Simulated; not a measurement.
# Si2Ni: relaxing cell and atoms, part 3 of 4

Aim: for Si2Ni, 4 runs in a chain (relaxing cell and atoms).

DFT PBE, scalar-relativistic, plane waves, PAW. The steps go on from the part before.

**4. Relaxing cell and atoms**

It takes the final geometry of step 2: the cell is strained.

Contents of input.yaml:

```yaml
crystal:
  lattice:
    - [3.8881152021, 0.0, 0.0]
    - [-1.944057601, 3.3672065378, 0.0]
    - [0.0, 0.0, 9.3602736849]
  atoms:
    - { symbol: Si, position: [0.6666666667, 0.3333333333, 0.0833112362] }
    - { symbol: Ni, position: [0.0, 0.0, 0.1666666667] }
    - { symbol: Si, position: [0.3333333333, 0.6666666667, 0.2500220971] }
    - { symbol: Si, position: [0.0, 0.0, 0.4166445695] }
    - { symbol: Ni, position: [0.3333333333, 0.6666666667, 0.5] }
    - { symbol: Si, position: [0.6666666667, 0.3333333333, 0.5833554305] }
    - { symbol: Si, position: [0.3333333333, 0.6666666667, 0.7499779029] }
    - { symbol: Ni, position: [0.6666666667, 0.3333333333, 0.8333333333] }
    - { symbol: Si, position: [0.0, 0.0, 0.9166887638] }
scf:
  occupations: { method: methfessel_paxton, width: 0.1 }
output:
  forces: true
  stress: true
  eigenvalues: true
kpoints:
  mp_grid: { grid: [18, 18, 6] }
hamiltonian:
  xc: pbe
relax:
  f_tol: 0.005
  adjacent_minimum: "off"
  cell: { stress_tol: 0.03, fix: [a, b, alpha, beta, gamma] }
```

On the command line:

```
$ dft run input.yaml --threads 4 --pin off --max-ram 10240MiB --backend cpu --events-out ev --progress --plain --runs-dir out
```

Log:

```text
Warning: RAYON_NUM_THREADS=4 ignored (pool sized by the plan → 4); use --threads N
Engine: dft, x86_64-unknown-linux-gnu
Pseudopotentials: kind: paw
Pseudopotential: Si, paw, valence charge 4, recommended cutoff 420 eV (normal), Si.paw
Pseudopotential: Ni, paw, valence charge 18, recommended cutoff 420 eV (normal), Ni.paw
Functional definition: PBE
  parameter kappa = 0.804
  parameter beta = 0.06672455060314922
  exchange = pbe_x(kappa = kappa, mu = beta*pi^2/3)
  correlation = pbe_c(beta = beta)
Crystal: 9 atoms, lattice volume = 122.546 Å³
Basis set: ecut = 420 eV, 2455 PW (Γ), exchange–correlation on 54×54×128 points (8 copies of the dense FFT grid, shifted against one another)
Bands: 48, of which v1, the nominal top of the filled ones, is band 39 counted from 1 (38 counted from 0)
Symmetry: 36 space group operations
Space group: R-3m (ITA 166), of the structure as read, at distance tolerance 5.0e-5 Å
k-points: 202 of 1944
Non-local potential: Si, projectors of the file, l = 0: 2, l = 1: 2, l = 2: 2
Non-local potential: Ni, projectors of the file, l = 0: 3, l = 1: 2, l = 2: 3, l = 3: 1
PAW form: soft (Blöchl's): semilocal exchange-correlation on the pseudo side does not see the compensation charge
PAW one-centre angular grid: Si, 110 points (default); XC on 64 Gauss nodes
PAW one-centre angular grid: Ni, 590 points (default); XC on 64 Gauss nodes
Initial density: superposition of atomic densities (neutral atoms: chi_scale 0, normalization atom), corrected by the library's trained network
Initial wavefunctions: pseudopotential atomic-orbital guess
Functional: x = pbe(κ = 0.804, μ = 0.2195149727645171), c = pbe(β = 0.06672455060314922)
SCF iter   1: F=—  HF=-21337.195088 eV  |F-HF|=—  |Δ(HF+E_count)|=         —  Δρ=9.16e-3  dr2=7.35e-2  ethr=1.77e-3  ⟨swp⟩=7.8  Hψ=41590  notcnv=0  defer=6
preconditioner: auto → Kerker (q_TF=auto, 2.530 Å⁻¹)  [metal: Δε(μ)=0.004 eV  Ē_g=7.206 eV  σ=0.100 eV  W_gap=0.04  n_scr=36 (ndim 8)  ℏωp=24.6 eV  f_vac=0.000  D(μ)=2.56/eV (n_scr^D=10)]
SCF iter   2: F=—  HF=-21337.188409 eV  |F-HF|=—  |Δ(HF+E_count)|=   6.68e-3  S|Δr|=    0.00e0  Δρ=3.86e-3  dr2=1.55e-2  ethr=9.43e-5  ⟨swp⟩=2.0  Hψ=12175  notcnv=0  defer=33
SCF iter   3: F=—  HF=-21337.186874 eV  |F-HF|=—  |Δ(HF+E_count)|=   1.54e-3  S|Δr|=    0.00e0  Δρ=5.56e-4  dr2=2.25e-4  ethr=1.98e-5  ⟨swp⟩=2.1  Hψ=11843  notcnv=0  defer=33
SCF iter   4: F=—  HF=-21337.186994 eV  |F-HF|=—  |Δ(HF+E_count)|=   1.20e-4  S|Δr|=    0.00e0  Δρ=1.91e-4  dr2=6.56e-5  ethr=2.88e-7  ⟨swp⟩=2.0  Hψ=16892  notcnv=0  defer=33
SCF iter   5: F=—  HF=-21337.186992 eV  |F-HF|=—  |Δ(HF+E_count)|=   2.64e-6  S|Δr|=    0.00e0  Δρ=2.36e-4  dr2=4.82e-5  ethr=8.42e-8  ⟨swp⟩=2.0  Hψ=14602  notcnv=0  defer=33
SCF iter   6: F=—  HF=-21337.186992 eV  |F-HF|=—  |Δ(HF+E_count)|=   6.05e-7  S|Δr|=    0.00e0  Δρ=4.30e-5  dr2=3.30e-6  ethr=6.18e-8  ⟨swp⟩=2.1  Hψ=11975  notcnv=0  defer=33
SCF iter   7: F=—  HF=-21337.186994 eV  |F-HF|=—  |Δ(HF+E_count)|=   1.92e-6  S|Δr|=    0.00e0  Δρ=1.29e-5  dr2=2.43e-7  ethr=4.23e-9  ⟨swp⟩=2.0  Hψ=14233  notcnv=0  defer=33
SCF iter   8: F=-21337.186994 eV  HF=-21337.186994 eV  |F-HF|=1.77e-9  |Δ(HF+E_count)|=   1.62e-7  S|Δr|=    0.00e0  Δρ=2.27e-6  dr2=7.60e-9  ethr=1.28e-10  ⟨swp⟩=9.8  Hψ=41923  notcnv=0
SCF 1 converged in 8 iterations: F = -21337.186994 eV  dr2 = 7.60e-9
relax step   1: F+E_penalty+E_count = -21337.18699429 eV  Δ(F+E_penalty+E_count) = +0.000e0 eV  max|allowed force component| = 1.323e-1 eV/Å  Δτ_max = 0.0000 Å  P = -1.671 GPa  Ω = 122.546 Å³  fix = [a, b, alpha, beta, gamma]  reactions: a -3.112, b -3.112 GPa  (8 SCF iters, dr2 threshold 1.00e-7 eV, accepted)
Crystal: 9 atoms, lattice volume = 122.633 Å³
Initial density: handed on by an earlier stage of this run
Initial wavefunctions: those handed on with the density
iter 1 solved again at ethr=1.69e-7 eV; its pass at ethr=3.10e-3 eV (dr2=1.32e-4 eV) is discarded
SCF iter   1: F=—  HF=-21337.190395 eV  |F-HF|=—  |Δ(HF+E_count)|=         —  Δρ=3.92e-4  dr2=1.50e-4  ethr=1.69e-7  ⟨swp⟩=2.8  Hψ=43477  notcnv=0
preconditioner: auto → Kerker (q_TF=auto, 2.530 Å⁻¹)  [metal: Δε(μ)=0.005 eV  Ē_g=7.225 eV  σ=0.100 eV  W_gap=0.04  n_scr=36 (ndim 8)  ℏωp=24.6 eV  f_vac=0.002  D(μ)=2.60/eV (n_scr^D=10)]
SCF iter   2: F=—  HF=-21337.190328 eV  |F-HF|=—  |Δ(HF+E_count)|=   6.76e-5  S|Δr|=    0.00e0  Δρ=2.18e-4  dr2=5.67e-5  ethr=1.69e-7  ⟨swp⟩=1.0  Hψ=9720  notcnv=0
SCF iter   3: F=—  HF=-21337.190313 eV  |F-HF|=—  |Δ(HF+E_count)|=   1.45e-5  S|Δr|=    0.00e0  Δρ=6.24e-5  dr2=3.17e-6  ethr=7.27e-8  ⟨swp⟩=2.0  Hψ=14655  notcnv=0
SCF iter   4: F=-21337.190313 eV  HF=-21337.190313 eV  |F-HF|=1.58e-7  |Δ(HF+E_count)|=   6.34e-7  S|Δr|=    0.00e0  Δρ=1.59e-5  dr2=2.74e-7  ethr=1.15e-9  ⟨swp⟩=7.0  Hψ=43266  notcnv=0
SCF 2 converged in 4 iterations: F = -21337.190313 eV  dr2 = 2.74e-7
relax step   2: F+E_penalty+E_count = -21337.19031251 eV  Δ(F+E_penalty+E_count) = -3.318e-3 eV  max|allowed force component| = 7.770e-2 eV/Å  Δτ_max = 0.0045 Å  P = -1.791 GPa  Ω = 122.633 Å³  energy of the carried Pulay correction = -2.219e-5 eV  fix = [a, b, alpha, beta, gamma]  reactions: a -3.039, b -3.039 GPa  (4 SCF iters, dr2 threshold 9.00e-7 eV, accepted)
Crystal: 9 atoms, lattice volume = 122.747 Å³
iter 1 solved again at ethr=3.47e-7 eV; its pass at ethr=3.10e-3 eV (dr2=2.71e-4 eV) is discarded
SCF iter   1: F=—  HF=-21337.192190 eV  |F-HF|=—  |Δ(HF+E_count)|=         —  Δρ=5.63e-4  dr2=3.05e-4  ethr=3.47e-7  ⟨swp⟩=2.7  Hψ=43881  notcnv=0
preconditioner: auto → Kerker (q_TF=auto, 2.530 Å⁻¹)  [metal: Δε(μ)=0.009 eV  Ē_g=7.218 eV  σ=0.100 eV  W_gap=0.07  n_scr=36 (ndim 8)  ℏωp=24.6 eV  f_vac=0.002  D(μ)=2.59/eV (n_scr^D=10)]
SCF iter   2: F=—  HF=-21337.192097 eV  |F-HF|=—  |Δ(HF+E_count)|=   9.33e-5  S|Δr|=    0.00e0  Δρ=3.14e-4  dr2=1.16e-4  ethr=3.47e-7  ⟨swp⟩=1.0  Hψ=9724  notcnv=0
SCF iter   3: F=—  HF=-21337.192068 eV  |F-HF|=—  |Δ(HF+E_count)|=   2.84e-5  S|Δr|=    0.00e0  Δρ=8.77e-5  dr2=6.31e-6  ethr=1.49e-7  ⟨swp⟩=2.1  Hψ=14668  notcnv=0
SCF iter   4: F=-21337.192067 eV  HF=-21337.192067 eV  |F-HF|=3.26e-7  |Δ(HF+E_count)|=   1.19e-6  S|Δr|=    0.00e0  Δρ=2.32e-5  dr2=5.96e-7  ethr=1.15e-9  ⟨swp⟩=4.8  Hψ=45489  notcnv=0
SCF 3 converged in 4 iterations: F = -21337.192067 eV  dr2 = 5.96e-7
relax step   3: F+E_penalty+E_count = -21337.19206672 eV  Δ(F+E_penalty+E_count) = -1.754e-3 eV  max|allowed force component| = 1.168e-3 eV/Å  Δτ_max = 0.0065 Å  P = -1.937 GPa  Ω = 122.747 Å³  energy of the carried Pulay correction = -5.118e-5 eV  fix = [a, b, alpha, beta, gamma]  reactions: a -2.920, b -2.920 GPa  (4 SCF iters, dr2 threshold 9.00e-7 eV, accepted)
Crystal: 9 atoms, lattice volume = 122.760 Å³
iter 1 solved again at ethr=8.75e-10 eV; its pass at ethr=3.10e-3 eV (dr2=6.82e-7 eV) is discarded
SCF iter   1: F=—  HF=-21337.192106 eV  |F-HF|=—  |Δ(HF+E_count)|=         —  Δρ=2.16e-5  dr2=7.98e-7  ethr=8.75e-10  ⟨swp⟩=2.1  Hψ=43062  notcnv=0
preconditioner: auto → Kerker (q_TF=auto, 2.530 Å⁻¹)  [metal: Δε(μ)=0.007 eV  Ē_g=7.218 eV  σ=0.100 eV  W_gap=0.06  n_scr=36 (ndim 8)  ℏωp=24.6 eV  f_vac=0.002  D(μ)=2.59/eV (n_scr^D=10)]
SCF iter   2: F=—  HF=-21337.192065 eV  |F-HF|=—  |Δ(HF+E_count)|=   4.03e-5  S|Δr|=    0.00e0  Δρ=1.45e-5  dr2=3.82e-7  ethr=8.75e-10  ⟨swp⟩=1.0  Hψ=9704  notcnv=0
SCF iter   3: F=—  HF=-21337.192065 eV  |F-HF|=—  |Δ(HF+E_count)|=   8.41e-9  S|Δr|=    0.00e0  Δρ=3.56e-6  dr2=2.04e-8  ethr=4.89e-10  ⟨swp⟩=2.0  Hψ=15000  notcnv=0
SCF iter   4: F=—  HF=-21337.192065 eV  |F-HF|=—  |Δ(HF+E_count)|=   6.72e-9  S|Δr|=    0.00e0  Δρ=2.11e-6  dr2=5.65e-9  ethr=2.62e-11  ⟨swp⟩=2.0  Hψ=14055  notcnv=0
SCF iter   5: F=-21337.192065 eV  HF=-21337.192065 eV  |F-HF|=8.00e-11  |Δ(HF+E_count)|=   2.25e-9  S|Δr|=    0.00e0  Δρ=7.59e-7  dr2=5.37e-10  ethr=3.00e-12  ⟨swp⟩=4.2  Hψ=34223  notcnv=0
SCF 4 converged in 5 iterations: F = -21337.192065 eV  dr2 = 5.37e-10
relax step   4: F+E_penalty+E_count = -21337.19206523 eV  Δ(F+E_penalty+E_count) = +1.493e-6 eV  max|allowed force component| = 1.195e-5 eV/Å  Δτ_max = 0.0000 Å  P = -1.949 GPa  Ω = 122.760 Å³  energy of the carried Pulay correction = -5.434e-5 eV  fix = [a, b, alpha, beta, gamma]  reactions: a -2.923, b -2.923 GPa  (5 SCF iters, dr2 threshold 2.34e-9 eV, accepted)
Initial wavefunctions: pseudopotential atomic-orbital guess (no wavefunctions were taken with the density)
iter 1 solved again at ethr=3.60e-6 eV; its pass at ethr=3.10e-3 eV (dr2=2.81e-3 eV) is discarded
SCF iter   1: F=—  HF=-21337.192164 eV  |F-HF|=—  |Δ(HF+E_count)|=         —  Δρ=2.98e-6  dr2=4.12e-9  ethr=3.60e-6  ⟨swp⟩=2.9  Hψ=61885  notcnv=0
eigensolver tolerance schedule: the retry pair's looser diagonalisation over-reported the residual by 681658.27 of it (diagonalisation noise at an unbounded share of the residual, at the tolerance the schedule requests for it); recorded, not acted on — ethr = c·dr2/N_el stays at c = 1.0e-1
SCF iter   2: F=—  HF=-21337.192122 eV  |F-HF|=—  |Δ(HF+E_count)|=   4.20e-5  S|Δr|=    0.00e0  Δρ=1.84e-6  dr2=2.19e-9  ethr=5.29e-12  ⟨swp⟩=4.1  Hψ=32567  notcnv=0
SCF iter   3: F=—  HF=-21337.192122 eV  |F-HF|=—  |Δ(HF+E_count)|=  7.60e-10  S|Δr|=    0.00e0  Δρ=8.21e-7  dr2=2.80e-10  ethr=2.81e-12  ⟨swp⟩=1.4  Hψ=10364  notcnv=0
SCF iter   4: F=—  HF=-21337.192122 eV  |F-HF|=—  |Δ(HF+E_count)|=  5.82e-10  S|Δr|=    0.00e0  Δρ=2.32e-7  dr2=3.37e-11  ethr=1.00e-12  ⟨swp⟩=1.0  Hψ=9694  notcnv=0
SCF iter   5: F=-21337.192122 eV  HF=-21337.192122 eV  |F-HF|=7.28e-12  |Δ(HF+E_count)|=  5.09e-11  S|Δr|=    0.00e0  Δρ=5.27e-8  dr2=3.20e-12  ethr=1.00e-12  ⟨swp⟩=6.2  Hψ=38774  notcnv=0
SCF 5 converged in 5 iterations: F = -21337.192122 eV  dr2 = 3.20e-12
relax step   5: F+E_penalty+E_count = -21337.19212194 eV  Δ(F+E_penalty+E_count) = -5.671e-5 eV  max|allowed force component| = 3.329e-6 eV/Å  Δτ_max = 0.0000 Å  P = -1.949 GPa  Ω = 122.760 Å³  fix = [a, b, alpha, beta, gamma]  reactions: a -2.924, b -2.924 GPa  stress off target by 8.52e-4 GPa on what of the cell is left free  SCF on the basis re-selected at this cell (its energy is not comparable with the rows above)  (5 SCF iters)
basis re-selected at this cell: Δ(F+E_penalty+E_count) = -5.671e-5 eV, ΔP = +0.000 GPa vs the last step (what re-selecting the basis moved, of the pressure what is left beyond the Pulay correction that the steps carried, after the strain that the cell walked since its last selection, with what the two solves' SCF thresholds leave and, on support functions, any second-order correction that the steps lacked; it is no measure of the basis error at this ecutwfc). This SCF's stress stands 8.52e-4 GPa from its target on what of the cell is left free (relax.cell.stress_tol is 3.00e-2 GPa) and its largest allowed force component is 3.33e-6 eV/Å (relax.f_tol is 5.00e-3 eV/Å): within both
SCF converged after 5 iterations
Stability not checked: this state was not tested for a lower state beside it, because cold or Methfessel-Paxton smearing, or corrected tetrahedra, fill the levels in a way that the test cannot read (fill_not_monotonic; see scf.lower_state_search)
Free energy (F): -21337.192122 eV
Harris-Foulkes:  -21337.192122 eV  (|F-HF|=7.28e-12)
Internal energy: -21337.191998 eV  (E = F + TS)
E sigma→0 (E₀):  -21337.192091 eV
Entropy (-TS):   -0.000124 eV (-0.014 meV/atom)
Fermi energy:    12.624536 eV
--- Per-component energies (eV) ---
  E_band       = -1067.112183
  E_kinetic    = 1104.978643
  E_local      = -14856.945015  (includes V_loc(G=0)·N_el)
  E_nonlocal   = 2039.332492
  E_hartree    = 6420.081632
  E_xc         = -595.246293
  E_vxc        = -622.010360  (∫ρ·V_xc dr)
  E_paw        = -7954.789805  (= ΣΔE_a)
  E_vpaw       = -1572.632945  (= ΣTr[D̂ρ^β])
  E_aug_tail   = 0.001596  (compensation charges beyond the density's cutoff)
  E_ewald      = -7494.605247
  E_smearing   = -0.000124  (= −TS)
  E_closure    = -0.000000  (closes the sum)
  Σ components = -21337.192122   (vs F -21337.192122, Δ=0.00e0)
--- Forces (eV/Å), atoms counted from 1 ---
  atom   1  Si     0.00000000     0.00000000     0.00000333
  atom   2  Ni     0.00000000    -0.00000000    -0.00000000
  atom   3  Si    -0.00000000    -0.00000000    -0.00000333
  atom   4  Si     0.00000000     0.00000000     0.00000333
  atom   5  Ni     0.00000000     0.00000000     0.00000000
  atom   6  Si    -0.00000000    -0.00000000    -0.00000333
  atom   7  Si    -0.00000000     0.00000000     0.00000333
  atom   8  Ni    -0.00000000    -0.00000000     0.00000000
  atom   9  Si    -0.00000000    -0.00000000    -0.00000333
  max |Σ_I F_I| component: 4.63e-17 eV/Å
--- Stress (GPa, compression-positive) ---
       -2.924048       0.000000      -0.000000
        0.000000      -2.924048       0.000000
       -0.000000       0.000000       0.000852
  P = ⅓ Tr σ = -1.9491 GPa (-19.491 kbar)
--- Band table (eV; the first three rows and the last of 202) ---
  k-point 0: bands = ["-91.8092", "-91.8092", "-91.8092", "-52.2061", "-52.2061", "-52.2061", "-52.2061", "-52.2060", "-52.2060", "-52.1989", "-52.1989", "-52.1983", "-0.8696", "0.7263", "0.7263", "4.9458", "4.9458", "7.6650", "7.6650", "7.7268", "8.0075", "8.0075", "8.0075", "8.0075", "9.3241", "9.3241", "9.3241", "9.3241", "9.3535", "9.3535", "9.6551", "9.6551", "11.9288", "11.9288", "11.9288", "11.9288", "12.0796", "13.8605", "13.8605", "14.2903", "14.2903", "14.4391", "14.6461", "14.6461", "14.6461", "14.6461", "14.8904", "14.8904"]
  k-point 1: bands = ["-91.8092", "-91.8092", "-91.8092", "-52.2061", "-52.2061", "-52.2061", "-52.2061", "-52.2060", "-52.2060", "-52.1990", "-52.1988", "-52.1983", "-0.8241", "0.2488", "1.2750", "4.1890", "5.6764", "7.6272", "7.6794", "7.6794", "7.9419", "7.9419", "8.0517", "8.0517", "9.2768", "9.2768", "9.3418", "9.3442", "9.3442", "9.4084", "9.4084", "10.1121", "11.5802", "11.5802", "12.1029", "12.3277", "12.3277", "13.6139", "13.7843", "14.0236", "14.0236", "14.0512", "14.4886", "14.4886", "14.8755", "14.8755", "15.1589", "15.1589"]
  k-point 2: bands = ["-91.8092", "-91.8092", "-91.8092", "-52.2062", "-52.2062", "-52.2061", "-52.2061", "-52.2060", "-52.2060", "-52.1991", "-52.1986", "-52.1984", "-0.6880", "-0.1491", "1.8706", "3.4570", "6.3405", "7.3433", "7.7213", "7.7213", "7.8634", "7.8634", "8.0749", "8.0749", "9.1605", "9.2698", "9.2698", "9.3197", "9.3197", "9.4987", "9.4987", "10.7141", "11.3279", "11.3279", "11.9927", "12.7477", "12.7477", "13.1368", "13.3366", "13.6028", "13.6028", "14.1741", "14.3979", "14.3979", "15.0419", "15.1681", "15.1681", "15.4856"]
  k-point 201: bands = ["-91.8092", "-91.8092", "-91.8092", "-52.2065", "-52.2065", "-52.2065", "-52.2064", "-52.2064", "-52.2064", "-52.1986", "-52.1986", "-52.1986", "3.2367", "3.2367", "3.2367", "3.5152", "3.5152", "3.5152", "6.8329", "6.8329", "6.8329", "6.8334", "6.8334", "6.8334", "8.7346", "8.7346", "8.7346", "9.2241", "9.2241", "9.2241", "9.4352", "9.4352", "9.4352", "9.8766", "9.8766", "9.8766", "10.5200", "10.5200", "10.5200", "14.3731", "14.3731", "14.3731", "14.8108", "14.8108", "14.8108", "18.2120", "18.2120", "18.2120"]
--- Relaxed structure (4 steps of the walk, 4 accepted, 1 SCFs on fresh bases) ---
  F+E_penalty+E_count = -21337.19212194 eV   max|allowed force component| = 3.329e-6 eV/Å   (the final SCF, on the basis selected at the relaxed cell)
  cell:  # Å, volume = 122.7596 Å³
    - [3.888115202065898, -2.886745711862239e-11, 9.653097654268628e-82]
    - [-1.9440576010079489, 3.367206537843967, -3.704115157743878e-82]
    - [2.3238929726953916e-81, 3.1201787654024687e-82, 9.376626519400165]
  atoms:
    - { symbol: Si, position: [0.6666666666666665, 0.3333333333333333, 0.0844828226468157] }
    - { symbol: Ni, position: [2.576090519513214e-35, 4.0514306501531994e-35, 0.16666666666666666] }
    - { symbol: Si, position: [0.3333333333333333, 0.6666666666666666, 0.2488505106865176] }
    - { symbol: Si, position: [3.0131594488690556e-19, 6.026318897800107e-20, 0.417816155980149] }
    - { symbol: Ni, position: [0.3333333333333333, 0.6666666666666666, 0.49999999999999994] }
    - { symbol: Si, position: [0.6666666666666665, 0.3333333333333333, 0.5821838440198508] }
    - { symbol: Si, position: [0.3333333333333333, 0.6666666666666666, 0.7511494893134822] }
    - { symbol: Ni, position: [0.6666666666666665, 0.3333333333333333, 0.8333333333333333] }
    - { symbol: Si, position: [-3.013159448869054e-19, -6.026318897800111e-20, 0.9155171773531842] }
```

Run time: 1.9 min. Hardware: 4 threads of Intel Xeon Platinum 8259CL at 2.50GHz (Skylake/Cascade Lake), shared host; peak memory 1.2 GiB.

Step by step:

| step | E - E(step 1) (eV/cell) | largest force component (eV/Å) | pressure (GPa) | volume (Å³) |
| --- | --- | --- | --- | --- |
| 1 | 0.0000 | 0.1323 | -1.67 | 122.55 |
| 2 | -0.0033 | 0.0777 | -1.79 | 122.63 |
| 3 | -0.0051 | 0.0012 | -1.94 | 122.75 |
| 4 | -0.0051 | 0.0000 | -1.95 | 122.76 |
| 5 | -0.0051 | 0.0000 | -1.95 | 122.76 |

Step 1 is the start. Step 5 repeats the geometry before it on a plane-wave basis chosen anew for that cell, so its energy need not be comparable with the rows above.

|  | before | after | change |
| --- | --- | --- | --- |
| a (Å) | 3.888 | 3.888 | 0.0 % |
| b (Å) | 3.888 | 3.888 | 0.0 % |
| c (Å) | 9.360 | 9.377 | +0.2 % |
| volume (Å³/atom) | 13.62 | 13.64 | +0.2 % |
| shortest distance (Å) | 2.340 | 2.355 | +0.6 % |
| space group (0.01 Å) | R-3m | R-3m | same |

The run keeps the 36 symmetry operations of the start, so it could not have lowered the symmetry.

(Part 3 of 4 ends here.)
